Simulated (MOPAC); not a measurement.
# A workflow on B2NH3F (SMILES B[N]BF)

We compute a geometry optimisation (MNDOD), then vibrational wavenumbers, then the charge distribution of B2NH3F. 

The calculation is run with MOPAC 23.2.5.

6 further runs of the same task are left out: 1 that didn't finish, 5 set aside as unsound or not needed.

## 1. The system as given

The species is B2NH3F (7 atoms), meant as a doublet with charge 0. SMILES: `B[N]BF`. Geometry: relaxed at GFN2-xTB. This is one conformer, not always the lowest. The run starts from this shape.

Bond lengths: B1–N2 1.323 Å, N2–B3 1.366 Å, B3–F4 1.331 Å, B1–H5 1.178 Å, B1–H6 1.179 Å, B3–H7 1.182 Å. Angles: B1–N2–B3 172.9°, N2–B3–F4 121.7°, N2–B1–H5 122.8°, N2–B1–H6 120.9°, N2–B3–H7 121.7°, F4–B3–H7 116.6°, H5–B1–H6 116.3°.

## 2. A geometry optimisation at MNDOD (run 1)

input.mop

```
DOUBLET EF GNORM=0.05 CYCLES=300 MNDOD AUX(PRECISION=9) THREADS=1
B2FH3N, MNDOD

B     -0.833390 1     1.052730 1    -0.144290 1
N     -0.035920 1     0.019970 1     0.073430 1
B      0.844810 1    -1.022290 1     0.140430 1
F      0.537740 1    -2.158210 1     0.763150 1
H     -0.844980 1     1.647720 1    -1.161250 1
H     -1.582900 1     1.424760 1     0.686210 1
H      1.914640 1    -0.964670 1    -0.357690 1
```

On the command line:

```
$ mopac input.mop
```

input.out:

```text
MOPAC v23.2.5
MNDOD CALCULATION RESULTS
[...]
 *  GNORM      - EXIT WHEN GRADIENT NORM DROPS BELOW 0.050
[...]
           Empirical Formula: H3 N B2 F  =     7 atoms
      MOLECULAR POINT GROUP   :   C1
[...]
 CYCLE:     1 TIME:   0.004 TIME LEFT:  2.00D  GRAD.:    84.258 HEAT: -83.14069
[...]
 CYCLE:    34 TIME:   0.000 TIME LEFT:  2.00D  GRAD.:     0.043 HEAT: -87.95010
[...]
     SCF FIELD WAS ACHIEVED
[...]
          FINAL HEAT OF FORMATION =        -87.95010 KCAL/MOL =    -367.98321 KJ/MOL
          COSMO AREA              =         98.60 SQUARE ANGSTROMS
          COSMO VOLUME            =         79.25 CUBIC ANGSTROMS
          GRADIENT NORM           =          0.04329          =       0.01636 PER ATOM
          IONIZATION POTENTIAL    =         11.029954 EV
          ALPHA SOMO LUMO (EV)    =        -11.030  0.929
          BETA  SOMO LUMO (EV)    =        -12.420 -0.856
          NO. OF ALPHA ELECTRONS  =         11
          NO. OF BETA  ELECTRONS  =         10
          MOLECULAR WEIGHT        =         57.6488         POINT GROUP:  Cs
[...]
 DIPOLE           X         Y         Z       TOTAL
 POINT-CHG.     0.579     0.678    -0.820     1.211
 HYBRID        -0.054    -0.131     0.119     0.185
 SUM            0.525     0.547    -0.701     1.032
[...]
                    (S**2)  =    0.759445
[...]
 * JOB ENDED NORMALLY *
[...]
```

Run time: 0.08 s. Hardware: 1 thread of Intel Xeon 6975P-C (Granite Rapids), shared host.

Steps, from the record of the run:

| step | energy from the first frame kept (eV) | largest force (eV/Å) |
| --- | --- | --- |
| 0 | 0.0000 | 3.0128 |
| 2 | -0.0619 | 1.2608 |
| 4 | -0.0877 | 0.4272 |
| 6 | -0.0970 | 0.6470 |
| 8 | -0.1262 | 0.2839 |
| 10 | -0.1619 | 0.3126 |
| 12 | -0.1931 | 0.1977 |
| 14 | -0.2043 | 0.0547 |
| 16 | -0.2048 | 0.0347 |
| 18 | -0.2052 | 0.0459 |
| 20 | -0.2058 | 0.0468 |
| 22 | -0.2070 | 0.0849 |
| 24 | -0.2080 | 0.0237 |
| 26 | -0.2082 | 0.0145 |
| 28 | -0.2084 | 0.0372 |
| 30 | -0.2085 | 0.0036 |
| 32 | -0.2086 | 0.0025 |
| 33 | -0.2086 | 0.0012 |

After the run. Bond lengths: B1–N2 1.342 Å, N2–B3 1.403 Å, B3–F4 1.311 Å, B1–H5 1.171 Å, B1–H6 1.170 Å, B3–H7 1.179 Å. Angles: B1–N2–B3 166.0°, N2–B3–F4 118.6°, N2–B1–H5 120.1°, N2–B1–H6 119.4°, N2–B3–H7 119.7°, F4–B3–H7 121.7°, H5–B1–H6 120.5°.

## 3. Vibrational wavenumbers at MNDOD (run 2)

job.mop

```
LET FORCE THERMO(100,1000,300) UHF MNDOD AUX(PRECISION=9) THREADS=1
B2FH3N
B[N]BF
B     -0.824987 +1     1.086808 +1    -0.138908 +1
N     -0.124028 +1    -0.035989 +1     0.080514 +1
B      0.820813 +1    -1.072987 +1     0.077643 +1
F      0.620407 +1    -2.106627 +1     0.858363 +1
H     -0.434603 +1     1.883064 +1    -0.904231 +1
H     -1.826317 +1     1.260974 +1     0.439680 +1
H      1.768298 +1    -0.997149 +1    -0.619965 +1
```

On the command line:

```
$ mopac job.mop
```

job.out:

```text
MOPAC v23.2.5
MNDOD CALCULATION RESULTS
[...]
           Empirical Formula: H3 N B2 F  =     7 atoms
      MOLECULAR POINT GROUP   :   Cs
[...]
 DIPOLE           X         Y         Z       TOTAL
 POINT-CHG.    -0.399     1.144     0.004     1.211
 HYBRID         0.101    -0.155    -0.000     0.185
 SUM           -0.299     0.988     0.004     1.032
          GRADIENT NORM =   0.11430
[...]
          ZERO POINT ENERGY      27.853 KCAL/MOL
[...]
 FREQUENCY           124.54         B 1 -- N 2         +35.1% (437.2%)      0.0%
[...]
 FREQUENCY           152.77         B 1 -- N 2         +60.5% (225.0%)      0.0%
[...]
 FREQUENCY          1701.51         B 3 -- F 4         +39.0% ( 89.2%)     95.2%
[...]
 FREQUENCY          2860.36         B 1 -- H 5         +68.6% ( 82.6%)     97.8%
[...]
 FREQUENCY          2878.55         B 3 -- H 7         +96.9% (100.0%)    100.0%
[...]
 FREQUENCY          2917.84         B 1 -- H 6         +67.4% ( 83.8%)     99.2%
[...]
           FORCE CONSTANT IN CARTESIAN COORDINATES (Millidynes/A)
    ATOM   CHEMICAL       X               Y               Z
   NUMBER   SYMBOL  FORCE CONSTANT  FORCE CONSTANT  FORCE CONSTANT
      1       B        9.597140        7.034094        1.939056
      2       N       13.854003        1.638190        0.418555
      3       B       11.491878       10.871282        2.199501
      4       F        5.981018        6.497129        0.274921
      5       H        1.667528        3.481713        0.270605
      6       H        1.650145        3.569239        0.284539
      7       H        1.040705        4.302910        0.320139
[...]
 * JOB ENDED NORMALLY *
[...]
```

It took 0.1 s on 1 thread of Intel Xeon 6975P-C (Granite Rapids), shared host.

## 4. The charge distribution at MNDOD (run 3)

mol.mop

```
MNDOD MULLIK DOUBLET 1SCF SPIN ESP PL UHF THREADS=1 AUX(PRECISION=6)
B2FH3N, MNDOD
B[N]BF
B     -0.824987 +1     1.086808 +1    -0.138908 +1
N     -0.124028 +1    -0.035989 +1     0.080514 +1
B      0.820813 +1    -1.072987 +1     0.077643 +1
F      0.620407 +1    -2.106627 +1     0.858363 +1
H     -0.434603 +1     1.883064 +1    -0.904231 +1
H     -1.826317 +1     1.260974 +1     0.439680 +1
H      1.768298 +1    -0.997149 +1    -0.619965 +1
```

On the command line:

```
$ mopac mol.mop
```

mol.out:

```text
MOPAC v23.2.5
MNDOD CALCULATION RESULTS

[... 7 lines left out ...]
 *  SPIN       - FINAL UHF SPIN MATRIX TO BE PRINTED
[... 1 line left out ...]
 *  PL         - MONITOR CONVERGENCE IN DENSITY MATRIX
[... 35 lines left out ...]
          ESP used with a UHF system.  Add keyword RHF and re-run

 *                                                                            *
 *     Error and normal termination messages reported in this calculation     *
 *                                                                            *
 * ESP used with a UHF system.  Add keyword RHF and re-run                    *
 * JOB ENDED NORMALLY                                                         *
 *                                                                            *

 TOTAL JOB TIME:             0.00 SECONDS

 == MOPAC DONE ==
```

Wall time 0.04 s (1 thread of Intel Xeon 6975P-C (Granite Rapids), shared host).

The input was rejected.

## 5. Outcome

| quantity | value |
| --- | --- |
| run 1, MNDOD: dipole moment | 1.03 D |
| run 1, MNDOD: HOMO energy (over α and β) | -11.03 eV |
| run 1, MNDOD: LUMO energy (over α and β) | -0.86 eV |
| run 1, MNDOD: heat of formation | -88.0 kcal/mol |
| run 1, MNDOD: ⟨S²⟩ | 0.759 |
| run 2, MNDOD: lowest harmonic wavenumber | 125 cm⁻¹ |
| run 2, MNDOD: highest harmonic wavenumber | 2918 cm⁻¹ |
| run 2, MNDOD: zero-point energy | 116.5 kJ/mol |
| run 3, MNDOD | no result (refused) |

What this shows: The optimisation (run 1, MNDOD) took 33 steps and changed the energy by -0.209 eV. All 15 modes (run 2, MNDOD) are real, so the shape is a minimum at this level. 
